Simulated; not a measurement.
# InGaAs2 (ordered alloy on zincblende lattice): maximally localised Wannier functions

Aim: build maximally localised Wannier functions for InGaAs2 (ordered alloy on zincblende lattice) from several sets of trial orbitals, and check spreads and centres, and how well the models interpolate the bands. The runs, in order: PBE, anion s p, 4×4×4; PBE, anion s p, 4×4×2; PBE, anion s p, 6×6×4; PBE, anion p, 4×4×4; PBE, all s p, disentangled, 4×4×4; PBE, cation s and anion p, disentangled, 4×4×4; r2SCAN, anion s p, 4×4×4; r2SCAN, anion p, 4×4×4; HSE06, anion s p, 4×4×4; HSE06, all s p, disentangled, 4×4×4 (level, trial orbitals, Wannier mesh).

Computed with an electronic-structure code (plane waves, PAW, unless a step's input says otherwise).

2 further runs of the same task are left out: 2 that didn't finish. Runs told in other sessions of the task aren't counted.

## Step 1: The structure to begin with

It takes space group P-4m2 (No. 115, tetragonal). Conventional cell: a = 4.156 Å, b = 4.156 Å, c = 5.914 Å, α = 90.00°, β = 90.00°, γ = 90.00°. Ga (site symmetry -4m2) has 4 As at 2.48 Å in its first shell of neighbours. As (site symmetry 2mm) has 2 Ga at 2.48 Å and 2 In at 2.62 Å in its first shell of neighbours. In (site symmetry -4m2) is surrounded by 4 As at 2.62 Å.

As a file:

```cif
data_structure
_symmetry_space_group_name_H-M 'P 1'
_symmetry_Int_Tables_number 1
_cell_length_a 4.1560
_cell_length_b 4.1560
_cell_length_c 5.9135
_cell_angle_alpha 90.000
_cell_angle_beta 90.000
_cell_angle_gamma 90.000
_cell_volume 102.14
loop_
_atom_site_label
_atom_site_type_symbol
_atom_site_fract_x
_atom_site_fract_y
_atom_site_fract_z
_atom_site_occupancy
Ga1 Ga 0.00000 0.00000 0.00000 1
As1 As 0.00000 0.50000 0.23007 1
In1 In 0.50000 0.50000 0.50000 1
As2 As 0.50000 0.00000 0.76993 1
```

The cell was relaxed beforehand with r2SCAN; those runs aren't shown. No run includes spin-orbit coupling, which matters for In.

## Step 2: PBE, anion s p, 4×4×4

Contents of input.yaml:

```yaml
crystal:
  lattice:
    - [4.1559802593, 0.0, 0.0]
    - [0.0, 4.1559802593, 0.0]
    - [0.0, 0.0, 5.9135166472]
  atoms:
    - { symbol: Ga, position: [0.0, 0.0, 0.0] }
    - { symbol: As, position: [0.0, 0.5, 0.2300713556] }
    - { symbol: In, position: [0.5, 0.5, 0.5] }
    - { symbol: As, position: [0.5, 0.0, 0.7699286444] }
kpoints:
  mp_grid: { grid: [6, 6, 4] }
  band_path:
    path:
      - [[0.0, 0.0, 0.0], [-3.154456538537e-52, 0.5, -8.51816396149e-68], [0.5, 0.5, -1.377375045317e-33], [0.0, 0.0, 0.0], [-4.248124957896e-51, 4.66623199575e-84, 0.5], [-4.248124957896e-51, 0.5, 0.5], [0.5, 0.5, 0.5], [-4.248124957896e-51, 4.66623199575e-84, 0.5]]
      - [[-3.154456538537e-52, 0.5, -8.51816396149e-68], [-4.248124957896e-51, 0.5, 0.5]]
      - [[0.5, 0.5, -1.377375045317e-33], [0.5, 0.5, 0.5]]
    npoints: 10
hamiltonian:
  xc: pbe
scf:
  occupations: { method: fermi_dirac, width: 0.02 }
  n_extra_bands: 6
output:
  forces: false
  stress: false
  eigenvalues: true
  wannier:
    kmesh: [4, 4, 4]
    projections: [{ species: As, l: s, shell: 4 }, { species: As, l: p, shell: 4 }]
    minimise: true
    write_hr: true
    conv_tol: 1.0e-08
    max_iter: 3000
```

Run with:

```bash
$ dft run input.yaml --threads 4 --pin off --max-ram 3686MiB --backend cpu --events-out ev --progress --plain --runs-dir out
```

Log:

```text
Warning: RAYON_NUM_THREADS=4 ignored (pool sized by the plan → 4); use --threads N
scf.n_extra_bands = 6 over 28 filled bands (N_el = 56.0): the run solves 34 bands
Engine: dft, aarch64-unknown-linux-gnu
Pseudopotentials: kind: paw
Pseudopotential: Ga, paw, valence charge 13, recommended cutoff 420 eV (normal), Ga.paw
Pseudopotential: As, paw, valence charge 15, recommended cutoff 420 eV (normal), As.paw
Pseudopotential: In, paw, valence charge 13, recommended cutoff 420 eV (normal), In.paw
Functional definition: PBE
  parameter kappa = 0.804
  parameter beta = 0.06672455060314922
  exchange = pbe_x(kappa = kappa, mu = beta*pi^2/3)
  correlation = pbe_c(beta = beta)
Crystal: 4 atoms, lattice volume = 102.139 Å³
Basis set: ecut = 420 eV, 1955 PW (Γ)
Bands: 34, of which v1, the nominal top of the filled ones, is band 28 counted from 1 (27 counted from 0)
Symmetry: 8 space group operations
Space group: P-4m2 (ITA 115), of the structure as read, at distance tolerance 4.7e-5 Å
k-points: 30 of 144 (time reversal used)
Non-local potential: Ga, projectors of the file, l = 0: 2, l = 1: 2, l = 2: 3, l = 3: 1
Non-local potential: As, projectors of the file, l = 0: 2, l = 1: 2, l = 2: 3, l = 3: 1
Non-local potential: In, projectors of the file, l = 0: 2, l = 1: 2, l = 2: 2, l = 3: 2
PAW form: soft (Blöchl's): semilocal exchange-correlation on the pseudo side does not see the compensation charge
PAW one-centre angular grid: Ga, 590 points (default); XC on 64 Gauss nodes
PAW one-centre angular grid: As, 590 points (default); XC on 64 Gauss nodes
PAW one-centre angular grid: In, 590 points (default); XC on 64 Gauss nodes
Initial density: superposition of atomic densities (neutral atoms: chi_scale 0, normalization atom), corrected by the library's trained network
Initial wavefunctions: pseudopotential atomic-orbital guess
Functional: x = pbe(κ = 0.804, μ = 0.2195149727645171), c = pbe(β = 0.06672455060314922)
SCF iter   1: F=—  HF=-19094.207856 eV  |F-HF|=—  |Δ(HF+E_count)|=         —  Δρ=1.99e-3  dr2=8.33e-3  ethr=1.77e-3  ⟨swp⟩=6.5  Hψ=4055  notcnv=0
preconditioner: auto → Resta (q_TF=auto, 2.468 Å⁻¹)  ε∞=3.4  [insulator: Δε(μ)=0.585 eV  Ē_g=14.250 eV  σ=0.020 eV  W_gap=0.51  n_scr=28 (ndim 8)  ℏωp=22.0 eV  f_vac=0.097  D(μ)=0.36/eV (n_scr^D=0)  ε∞_Penn≈3.4]
SCF iter   2: F=—  HF=-19094.203914 eV  |F-HF|=—  |Δ(HF+E_count)|=   3.94e-3  Δρ=1.05e-3  dr2=1.65e-3  ethr=1.49e-5  ⟨swp⟩=2.0  Hψ=1928  notcnv=0  defer=52
SCF iter   3: F=—  HF=-19094.203685 eV  |F-HF|=—  |Δ(HF+E_count)|=   2.28e-4  Δρ=4.24e-4  dr2=2.48e-4  ethr=2.94e-6  ⟨swp⟩=2.0  Hψ=1623  notcnv=0  defer=52
SCF iter   4: F=—  HF=-19094.203642 eV  |F-HF|=—  |Δ(HF+E_count)|=   4.30e-5  Δρ=1.91e-4  dr2=5.66e-5  ethr=4.42e-7  ⟨swp⟩=2.0  Hψ=1509  notcnv=0  defer=52
SCF iter   5: F=—  HF=-19094.203669 eV  |F-HF|=—  |Δ(HF+E_count)|=   2.68e-5  Δρ=8.60e-5  dr2=1.19e-5  ethr=1.01e-7  ⟨swp⟩=2.0  Hψ=1187  notcnv=0  defer=52
SCF iter   6: F=—  HF=-19094.203685 eV  |F-HF|=—  |Δ(HF+E_count)|=   1.55e-5  Δρ=2.52e-5  dr2=7.32e-7  ethr=2.13e-8  ⟨swp⟩=2.0  Hψ=1509  notcnv=0  defer=52
SCF iter   7: F=—  HF=-19094.203685 eV  |F-HF|=—  |Δ(HF+E_count)|=   6.15e-7  Δρ=1.23e-5  dr2=1.19e-7  ethr=1.31e-9  ⟨swp⟩=2.0  Hψ=1809  notcnv=0  defer=52
SCF iter   8: F=-19094.203685 eV  HF=-19094.203685 eV  |F-HF|=7.81e-9  |Δ(HF+E_count)|=   1.73e-7  Δρ=2.41e-6  dr2=5.85e-9  ethr=1.79e-10  ⟨swp⟩=7.1  Hψ=3719  notcnv=0
SCF 1 converged in 8 iterations: F = -19094.203685 eV  dr2 = 5.85e-9
NSCF: frozen V_eff on 93 k-points
NSCF: frozen V_eff on 21 k-points
the Wannier pass solved 21 of the 64 points of its mesh, and has the states at the others by symmetry: states obtained by the crystal's operations at points that were solved too leave a residual of 2.12e-13 eV (read by the count's bands and the next), within 8.33e-6 eV
NSCF: frozen V_eff on 21 k-points
the Wannier pass solved 21 of the 64 points of its mesh, and has the states at the others by symmetry: states obtained by the crystal's operations at points that were solved too leave a residual of 2.21e-13 eV (read by the count's bands and the next), within 8.33e-6 eV
SCF converged after 8 iterations
Free energy (F): -19094.203685 eV
Harris-Foulkes:  -19094.203685 eV  (|F-HF|=7.81e-9)
Internal energy: -19094.203260 eV  (E = F + TS)
E sigma→0 (E₀):  -19094.203473 eV
Entropy (-TS):   -0.000425 eV (-0.106 meV/atom)
Fermi energy:    7.829674 eV
--- Per-component energies (eV) ---
  E_band       = -634.859000
  E_kinetic    = 565.617645
  E_local      = -7281.031084  (includes V_loc(G=0)·N_el)
  E_nonlocal   = -549.046205
  E_hartree    = 3598.713244
  E_xc         = -442.659083
  E_vxc        = -315.642272  (∫ρ·V_xc dr)
  E_paw        = -9815.147063  (= ΣΔE_a)
  E_vpaw       = -252.179983  (= ΣTr[D̂ρ^β])
  E_aug_tail   = -0.000074  (compensation charges beyond the density's cutoff)
  E_ewald      = -5170.650638
  E_smearing   = -0.000425  (= −TS)
  E_closure    = -0.000000  (closes the sum)
  Σ components = -19094.203685   (vs F -19094.203685, Δ=0.00e0)
--- Band table (eV; the first three rows and the last of 30) ---
  k-point 0: bands = ["-27.2542", "-27.2542", "-27.2518", "-27.2516", "-27.2455", "-27.2455", "-27.2393", "-27.2392", "-27.2389", "-27.2382", "-7.0556", "-6.9873", "-6.9873", "-6.9549", "-6.9207", "-6.6496", "-6.5153", "-6.5153", "-6.4523", "-6.4328", "-4.3809", "-2.2061", "1.5497", "5.3135", "5.3135", "7.6609", "7.6875", "7.8287", "7.8287", "9.4068", "9.6865", "11.6344", "11.6344", "11.6585"]
  k-point 1: bands = ["-27.2542", "-27.2542", "-27.2518", "-27.2516", "-27.2455", "-27.2455", "-27.2393", "-27.2392", "-27.2389", "-27.2383", "-7.0525", "-6.9865", "-6.9865", "-6.9545", "-6.9206", "-6.6614", "-6.5167", "-6.5167", "-6.4505", "-6.4329", "-4.1675", "-2.6863", "2.2942", "5.5337", "5.5337", "5.7295", "7.2835", "7.2835", "9.3850", "9.4308", "10.2939", "11.0804", "12.4570", "12.4570"]
  k-point 2: bands = ["-27.2542", "-27.2542", "-27.2518", "-27.2517", "-27.2455", "-27.2455", "-27.2394", "-27.2391", "-27.2388", "-27.2384", "-7.0493", "-6.9858", "-6.9858", "-6.9541", "-6.9206", "-6.6728", "-6.5181", "-6.5181", "-6.4489", "-6.4330", "-3.7139", "-3.3528", "3.8405", "3.9111", "5.9434", "5.9434", "6.6189", "6.6189", "9.7216", "9.8424", "10.6644", "11.1235", "13.9494", "13.9494"]
  k-point 29: bands = ["-27.2550", "-27.2540", "-27.2507", "-27.2507", "-27.2460", "-27.2454", "-27.2389", "-27.2389", "-27.2385", "-27.2385", "-7.0414", "-7.0414", "-6.9603", "-6.9406", "-6.9364", "-6.6164", "-6.6164", "-6.4748", "-6.4712", "-6.4205", "-2.1530", "-2.1530", "1.1626", "2.2967", "4.5890", "4.6888", "4.7821", "4.7821", "12.0495", "12.1102", "12.2627", "12.2627", "12.8595", "12.8595"]
Wannier search: line search 1 of at most 3000: gauge-dependent spread (as the search counts it) 6.7354296 Å², largest recent change 7.7e-1 Å² and fall left 3.8e-3 Å² against conv_tol 1.0e-8 Å², 0 stops escaped
```

Wall time 11 s (4 threads of Arm Neoverse V1, shared host); peak memory 0.48 GiB.

wannier.win, as written (k points left out):

```
! dft wannier90 interface
! projections by site (counted from 0) and shell: 1 4S, 3 4S, 1 4P, 3 4P
! states of the run's bands (counted from 1): 21-22, combinations of 23-29
! their least projectability: 0.7246
num_bands = 8
num_wann  = 8
num_iter  = 2000
conv_tol = 1e-8
conv_window = 5
guiding_centres = true
write_hr = true

begin unit_cell_cart
Ang
  4.1559802593  0.0  0.0
  0.0  4.1559802593  0.0
  0.0  0.0  5.9135166472
end unit_cell_cart

begin atoms_frac
Ga  0.0  0.0  0.0
As  0.0  0.5  0.2300713556
In  0.5  0.5  0.5
As  0.5  0.0  0.7699286444
end atoms_frac

mp_grid = 4 4 4
```

wannier.win names the bands that the functions span: 21-22, combinations of 23-29 (counted from 1; 28 are filled). Combinations are drawn from entangled bands, so such a model needn't follow any one band.

The head of wannier.spreads.toml:

```toml
omega_i_ang2 = 16.505863194948972
omega_d_ang2 = 0.010676813532804445
omega_od_ang2 = 1.3333974003345226
omega_total_ang2 = 17.8499374088163
least_projectability = 0.7246208615237261
b_vectors_match_mmn = true
n_iter = 31
converged = true
rejected_fitted_steps = 4
```

The functions (centres in Å, on-site energies from the highest level of the last filled band):

| n | x | y | z | spread (Å²) | on-site (eV) | nearest atoms | distance (Å) |
| --- | --- | --- | --- | --- | --- | --- | --- |
| 1 | -0.760 | 2.078 | 1.931 | 2.287 | -4.771 | As2 | 0.95 |
| 2 | 2.078 | -0.760 | 3.982 | 2.287 | -4.771 | As4 | 0.95 |
| 3 | 0.000 | 1.313 | 0.860 | 2.176 | -5.229 | As2 | 0.91 |
| 4 | 0.760 | 2.078 | 1.931 | 2.287 | -4.771 | As2 | 0.95 |
| 5 | 0.000 | 2.843 | 0.860 | 2.176 | -5.229 | As2 | 0.91 |
| 6 | 2.843 | 0.000 | 5.054 | 2.176 | -5.229 | As4 | 0.91 |
| 7 | 1.313 | 0.000 | 5.054 | 2.176 | -5.229 | As4 | 0.91 |
| 8 | 2.078 | 0.760 | 3.982 | 2.287 | -4.771 | As4 | 0.95 |

The largest hoppings ⟨m, 0|H|n, R⟩, one of each Hermitian pair (signs follow the phases of the functions):

| m | n | R | distance (Å) | t (eV) |
| --- | --- | --- | --- | --- |
| 1 | 4 | 0 0 0 | 1.52 | 1.908 |
| 2 | 8 | 0 0 0 | 1.52 | 1.908 |
| 6 | 8 | 0 0 0 | 1.52 | 1.840 |
| 3 | 4 | 0 0 0 | 1.52 | -1.840 |
| 2 | 6 | 0 0 0 | 1.52 | -1.840 |
| 4 | 5 | 0 0 0 | 1.52 | -1.840 |
| 1 | 3 | 0 0 0 | 1.52 | 1.840 |
| 7 | 8 | 0 0 0 | 1.52 | 1.840 |
| 1 | 5 | 0 0 0 | 1.52 | 1.840 |
| 2 | 7 | 0 0 0 | 1.52 | -1.840 |
| 6 | 7 | 0 0 0 | 1.53 | -1.797 |
| 3 | 5 | 0 0 0 | 1.53 | -1.797 |
| 5 | 7 | 0 1 -1 | 2.53 | 0.963 |
| 7 | 3 | 0 0 1 | 2.53 | 0.963 |

Interpolated bands at the corners of the path, eV from the highest level of the last filled band:

| point | e1 | e2 | e3 | e4 | e5 | e6 | e7 | e8 |
| --- | --- | --- | --- | --- | --- | --- | --- | --- |
| Γ | -12.21 | -10.03 | -6.28 | -2.52 | -2.52 | -0.17 | 0.00 | 0.00 |
| X | -10.79 | -10.70 | -5.54 | -4.99 | -3.19 | -2.90 | -1.45 | -0.84 |
| M | -10.03 | -10.03 | -6.75 | -5.79 | -2.63 | -2.47 | -2.47 | -2.29 |
| Γ | -12.21 | -10.03 | -6.28 | -2.52 | -2.52 | -0.17 | 0.00 | 0.00 |
| Z | -11.54 | -11.18 | -3.92 | -3.81 | -1.89 | -1.89 | -1.21 | -1.21 |
| R | -10.68 | -10.62 | -6.29 | -5.95 | -1.41 | -1.10 | -1.07 | -0.75 |
| A | -9.98 | -9.98 | -6.41 | -5.53 | -3.24 | -3.14 | -3.05 | -3.05 |
| Z | -11.54 | -11.18 | -3.92 | -3.81 | -1.89 | -1.89 | -1.21 | -1.21 |
| X | -10.79 | -10.70 | -5.54 | -4.99 | -3.19 | -2.90 | -1.45 | -0.84 |
| R | -10.68 | -10.62 | -6.29 | -5.95 | -1.41 | -1.10 | -1.07 | -0.75 |
| M | -10.03 | -10.03 | -6.75 | -5.79 | -2.63 | -2.47 | -2.47 | -2.29 |
| A | -9.98 | -9.98 | -6.41 | -5.53 | -3.24 | -3.14 | -3.05 | -3.05 |

Along the path each interpolated band stays within 0.03, 0.02, 0.26, 0.23, 0.17, 0.47, 0.07, 0.07 eV of the nearest computed level, from the lowest band up.

## Step 3: PBE, anion s p, 4×4×2

input.yaml, as its differences from that of step 2:

```diff
@@ -28,3 +28,3 @@
   wannier:
-    kmesh: [4, 4, 4]
+    kmesh: [4, 4, 2]
     projections: [{ species: As, l: s, shell: 4 }, { species: As, l: p, shell: 4 }]
```

Run with:

```bash
$ dft run input.yaml --threads 4 --pin off --max-ram 3686MiB --backend cpu --events-out ev --progress --plain --runs-dir out
```

Log, shortened:

```text
Warning: RAYON_NUM_THREADS=4 ignored (pool sized by the plan → 4); use --threads N
scf.n_extra_bands = 6 over 28 filled bands (N_el = 56.0): the run solves 34 bands
[...]
[... 4 set-up lines as earlier in the session ...]
[...]
SCF converged after 8 iterations
Free energy (F): -19094.203685 eV
[...]
E sigma→0 (E₀):  -19094.203473 eV
Entropy (-TS):   -0.000425 eV (-0.106 meV/atom)
Fermi energy:    7.829674 eV
[...]
--- Band table (eV; the first three rows and the last of 30) ---
[...]
Wannier search: line search 1 of at most 3000: gauge-dependent spread (as the search counts it) 6.6307270 Å², largest recent change 5.9e-1 Å² and fall left 3.9e-3 Å² against conv_tol 1.0e-8 Å², 0 stops escaped
```

Wall time 10 s (4 threads of Arm Neoverse V1, shared host); peak memory 0.48 GiB.

wannier.win names the bands that the functions span: 21-22, combinations of 23-29 (counted from 1; 28 are filled). Combinations are drawn from entangled bands, so such a model needn't follow any one band.

The head of wannier.spreads.toml:

```toml
omega_i_ang2 = 15.293365545463303
omega_d_ang2 = 0.00993456235219238
omega_od_ang2 = 1.518071856160198
omega_total_ang2 = 16.821371963975693
least_projectability = 0.724620861315839
b_vectors_match_mmn = true
n_iter = 27
converged = true
rejected_fitted_steps = 1
```

The functions (centres in Å, on-site energies from the highest level of the last filled band):

| n | x | y | z | spread (Å²) | on-site (eV) | nearest atoms | distance (Å) |
| --- | --- | --- | --- | --- | --- | --- | --- |
| 1 | 0.000 | 2.839 | 0.858 | 2.051 | -5.231 | As2 | 0.91 |
| 2 | 1.317 | 0.000 | 5.056 | 2.051 | -5.231 | As4 | 0.91 |
| 3 | 0.762 | 2.078 | 1.936 | 2.155 | -4.766 | As2 | 0.96 |
| 4 | -0.762 | 2.078 | 1.936 | 2.155 | -4.766 | As2 | 0.96 |
| 5 | 0.000 | 1.317 | 0.858 | 2.051 | -5.231 | As2 | 0.91 |
| 6 | 2.078 | 0.762 | 3.977 | 2.155 | -4.766 | As4 | 0.96 |
| 7 | 2.839 | 0.000 | 5.056 | 2.051 | -5.231 | As4 | 0.91 |
| 8 | 2.078 | -0.762 | 3.977 | 2.155 | -4.766 | As4 | 0.96 |

Along the path each interpolated band stays within 0.04, 0.07, 0.26, 0.38, 0.19, 0.73, 0.10, 0.07 eV of the nearest computed level, from the lowest band up.

## Step 4: PBE, anion s p, 6×6×4

input.yaml, as its differences from that of step 3:

```diff
@@ -28,3 +28,3 @@
   wannier:
-    kmesh: [4, 4, 2]
+    kmesh: [6, 6, 4]
     projections: [{ species: As, l: s, shell: 4 }, { species: As, l: p, shell: 4 }]
```

Run with:

```bash
$ dft run input.yaml --threads 4 --pin off --max-ram 3686MiB --backend cpu --events-out ev --progress --plain --runs-dir out
```

Log, shortened:

```text
Warning: RAYON_NUM_THREADS=4 ignored (pool sized by the plan → 4); use --threads N
scf.n_extra_bands = 6 over 28 filled bands (N_el = 56.0): the run solves 34 bands
[...]
[... 4 set-up lines as earlier in the session ...]
[...]
SCF converged after 8 iterations
Free energy (F): -19094.203685 eV
[...]
E sigma→0 (E₀):  -19094.203473 eV
Entropy (-TS):   -0.000425 eV (-0.106 meV/atom)
Fermi energy:    7.829674 eV
[...]
--- Band table (eV; the first three rows and the last of 30) ---
[...]
Wannier search: line search 1 of at most 3000: gauge-dependent spread (as the search counts it) 7.0491081 Å², largest recent change 9.3e-1 Å² and fall left 3.6e-3 Å² against conv_tol 1.0e-8 Å², 0 stops escaped
```

Wall time 14 s (4 threads of Arm Neoverse V1, shared host); peak memory 0.53 GiB.

wannier.win names the bands that the functions span: 21-22, combinations of 23-29 (counted from 1; 28 are filled). Combinations are drawn from entangled bands, so such a model needn't follow any one band.

The head of wannier.spreads.toml:

```toml
omega_i_ang2 = 17.74402953080653
omega_d_ang2 = 0.010746945464457473
omega_od_ang2 = 1.297847082750159
omega_total_ang2 = 19.052623559021146
least_projectability = 0.7224984621878353
b_vectors_match_mmn = true
n_iter = 28
converged = true
rejected_fitted_steps = 2
```

The functions (centres in Å, on-site energies from the highest level of the last filled band):

| n | x | y | z | spread (Å²) | on-site (eV) | nearest atoms | distance (Å) |
| --- | --- | --- | --- | --- | --- | --- | --- |
| 1 | 0.000 | 1.321 | 0.865 | 2.313 | -5.243 | As2 | 0.90 |
| 2 | 1.321 | 0.000 | 5.048 | 2.313 | -5.243 | As4 | 0.90 |
| 3 | 0.759 | 2.078 | 1.935 | 2.450 | -4.766 | As2 | 0.95 |
| 4 | -0.759 | 2.078 | 1.935 | 2.450 | -4.766 | As2 | 0.95 |
| 5 | 0.000 | 2.835 | 0.865 | 2.313 | -5.243 | As2 | 0.90 |
| 6 | 2.078 | -0.759 | 3.979 | 2.450 | -4.766 | As4 | 0.95 |
| 7 | 2.835 | 0.000 | 5.048 | 2.313 | -5.243 | As4 | 0.90 |
| 8 | 2.078 | 0.759 | 3.979 | 2.450 | -4.766 | As4 | 0.95 |

Along the path each interpolated band stays within 0.01, 0.01, 0.26, 0.11, 0.12, 0.39, 0.04, 0.03 eV of the nearest computed level, from the lowest band up.

[end of part 1 of 4]
